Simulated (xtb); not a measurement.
# C6H12Cu+ ([Cu(C2H4)3]+) at GFN1-xTB

Aim: a structure relaxation of C6H12Cu+ ([Cu(C2H4)3]+). 

The results are computed with xtb 6.7.1 later snapshot.

4 further runs of the same task are left out: 4 set aside as unsound or not needed.

### Step 1. The molecule

The species is C6H12Cu+ (19 atoms), meant as a singlet with charge +1. SMILES: `[CH2]1=[CH2]->[Cu+]<-123(<-[CH2]=[CH2]->2)<-[CH2]=[CH2]->3`. The shape comes from GFN2-xTB, which is rough for such elements, and wasn't checked as a minimum. This is one conformer, not always the lowest. The run starts from this shape.

Some bond lengths: Cu1–C2 2.219 Å, Cu1–C3 2.215 Å, C2–C3 1.343 Å, Cu1–C8 2.222 Å, Cu1–C9 2.220 Å, C8–C9 1.343 Å, Cu1–C14 2.214 Å, Cu1–C15 2.213 Å, C14–C15 1.344 Å, C2–H4 1.080 Å, C2–H5 1.080 Å, C3–H6 1.080 Å, C3–H7 1.080 Å, C8–H10 1.080 Å, C8–H11 1.080 Å, C9–H12 1.080 Å. Some angles: Cu1–C2–C3 72.2°, C2–Cu1–C3 35.3°, C2–Cu1–C8 105.3°, C2–Cu1–C9 112.6°, C2–Cu1–C14 113.5°, C2–Cu1–C15 140.4°, C3–Cu1–C8 113.4°, C3–Cu1–C9 138.9°, C3–Cu1–C14 105.0°, C3–Cu1–C15 114.2°.

### Step 2. A geometry optimisation at GFN1-xTB

File mol.coord:

```
$coord
      0.001285013765     -0.012547781468      0.003212534412  cu
      4.000531308572      0.638500662989      1.080998932331  c
      3.985885931106     -0.623874182784     -1.121646941272  c
      4.189447229250      2.669275945556      1.147838545359  h
      4.204659524554     -0.335842126868      2.863539791168  h
      4.203525688879     -2.651720389859     -1.191812472279  h
      4.142279665180      0.351753620838     -2.908420786628  h
     -1.477973699331      3.761065214059     -1.092337289079  c
     -2.509461807197      3.147565627699      1.144569319163  c
      0.179146036615      4.945545548974     -1.216341117377  h
     -2.461954092424      3.417380723773     -2.847968447901  h
     -4.366571258912      2.311078358634      1.271256558558  h
     -1.704173916449      3.801316380513      2.903224039785  h
     -1.419807929215     -3.800919538027      1.070662130429  c
     -2.580723379356     -3.117518982318     -1.081717028258  c
      0.234515012066     -4.995642188538      1.059569438078  h
     -2.297151077095     -3.508824570944      2.891016409020  h
     -4.439401303755     -2.275135767743     -1.072079425023  h
     -1.884038048991     -3.721456554487     -2.903564190487  h
$end
```

Launch:

```console
$ xtb --gfn 1 --opt vtight --chrg 1 -- mol.coord | tee mol.out
```

What it wrote:

```text
* xtb version 6.7.1
[...]
          :  # basis functions                  58          :
[...]
          :  # electrons                        46          :
[...]
          :  Hamiltonian                  GFN1-xTB          :
[...]
          :  net charge                          1          :
          :  unpaired electrons                  0          :
[...]
   *** convergence criteria satisfied after 8 iterations ***
[...]
   *** GEOMETRY OPTIMIZATION CONVERGED AFTER 138 ITERATIONS ***
[...]
   *** convergence criteria satisfied after 3 iterations ***
[...]
         ::                     SUMMARY                     ::
         :::::::::::::::::::::::::::::::::::::::::::::::::::::
         :: total energy             -23.111067854970 Eh    ::
         :: gradient norm              0.000030946992 Eh/a0 ::
         :: HOMO-LUMO gap              3.700395639410 eV    ::
         ::.................................................::
         :: SCC energy               -23.437106165024 Eh    ::
         :: -> electrostatic           0.096471674787 Eh    ::
         :: repulsion energy           0.334029702512 Eh    ::
         :: dispersion energy         -0.007991392457 Eh    ::
         :: halogen bond corr.         0.000000000000 Eh    ::
         :: add. restraining           0.000000000000 Eh    ::
         :: total charge               1.000000000000 e     ::
         :::::::::::::::::::::::::::::::::::::::::::::::::::::
[...]
        23        2.0000           -0.5974615             -16.2578 (HOMO)
        24                         -0.4614745             -12.5574 (LUMO)
[...]
     #   Z sym  total        # sym  WBO       # sym  WBO       # sym  WBO
 ---------------------------------------------------------------------------
     1  29      1.768 --    15      0.285     2      0.285    14      0.274
                             3      0.274     9      0.246     8      0.246
     2   6      3.984 --     3      1.761     4      0.958     5      0.958
                             1      0.285
     3   6      3.981 --     2      1.761     6      0.961     7      0.961
                             1      0.274
     4   1      0.996 --     2      0.958
     5   1      0.996 --     2      0.958
     6   1      0.997 --     3      0.961
     7   1      0.996 --     3      0.961
     8   6      3.981 --     9      1.794    10      0.961    11      0.961
                             1      0.246
     9   6      3.981 --     8      1.794    12      0.961    13      0.961
[...]
          | TOTAL ENERGY              -23.111067854970 Eh   |
          | GRADIENT NORM               0.000030946992 Eh/α |
          | HOMO-LUMO GAP               3.700395639410 eV   |
           -------------------------------------------------
[...]
```

Standard error:

```text
normal termination of xtb
```

It took 2.2 s on 1 thread of Arm Neoverse V1, shared host.

Step by step:

```
step  energy from the first frame kept (eV)
   0                                 0.0000
   6                                -0.1266
  12                                -0.1276
  18                                -0.1287
  24                                -0.1298
  30                                -0.1312
  36                                -0.1332
  42                                -0.1339
  48                                -0.1341
  54                                -0.1348
  60                                -0.1357
  66                                -0.1368
  72                                -0.1377
  78                                -0.1395
  84                                -0.1408
  90                                -0.1444
  96                                -0.1456
 102                                -0.1471
 108                                -0.1482
 114                                -0.1492
 120                                -0.1494
 126                                -0.1495
 132                                -0.1497
 137                                -0.1497
```

After the run. Some bond lengths: Cu1–C2 2.295 Å, C2–C3 1.350 Å, Cu1–C8 2.374 Å, C8–C9 1.346 Å, Cu1–C15 2.295 Å, C14–C15 1.350 Å, C2–H4 1.085 Å, C2–H5 1.085 Å, C3–H6 1.085 Å, C3–H7 1.085 Å, C8–H10 1.085 Å, C8–H11 1.085 Å, C9–H12 1.085 Å, C9–H13 1.085 Å, C14–H16 1.085 Å, C14–H17 1.085 Å. Some angles: Cu1–C2–C3 74.4°, C2–Cu1–C8 100.4°, C2–Cu1–C15 158.3°, C8–Cu1–C15 100.4°, Cu1–C8–C9 73.5°, Cu1–C15–C14 74.4°, Cu1–C2–H4 104.4°, Cu1–C2–H5 104.4°, C3–C2–H4 121.3°, C3–C2–H5 121.3°.

### Step 3. Results

At GFN1-xTB:

| quantity | value |
| --- | --- |
| total energy at the end | -23.11107 Eh |
| HOMO energy | -16.26 eV |
| LUMO energy | -12.56 eV |
| HOMO–LUMO gap | 3.70 eV |
| dispersion energy | -20.98 kJ/mol |

In words: At the final geometry: Some bond lengths: Cu1–C2 2.295 Å, C2–C3 1.350 Å, Cu1–C8 2.374 Å, C8–C9 1.346 Å, Cu1–C15 2.295 Å, C14–C15 1.350 Å, C2–H4 1.085 Å, C2–H5 1.085 Å, C3–H6 1.085 Å, C3–H7 1.085 Å, C8–H10 1.085 Å, C8–H11 1.085 Å, C9–H12 1.085 Å, C9–H13 1.085 Å, C14–H16 1.085 Å, C14–H17 1.085 Å. Some angles: Cu1–C2–C3 74.4°, C2–Cu1–C8 100.4°, C2–Cu1–C15 158.3°, C8–Cu1–C15 100.4°, Cu1–C8–C9 73.5°, Cu1–C15–C14 74.4°, Cu1–C2–H4 104.4°, Cu1–C2–H5 104.4°, C3–C2–H4 121.3°, C3–C2–H5 121.3°. The optimisation took 138 steps and changed the energy by -0.150 eV.
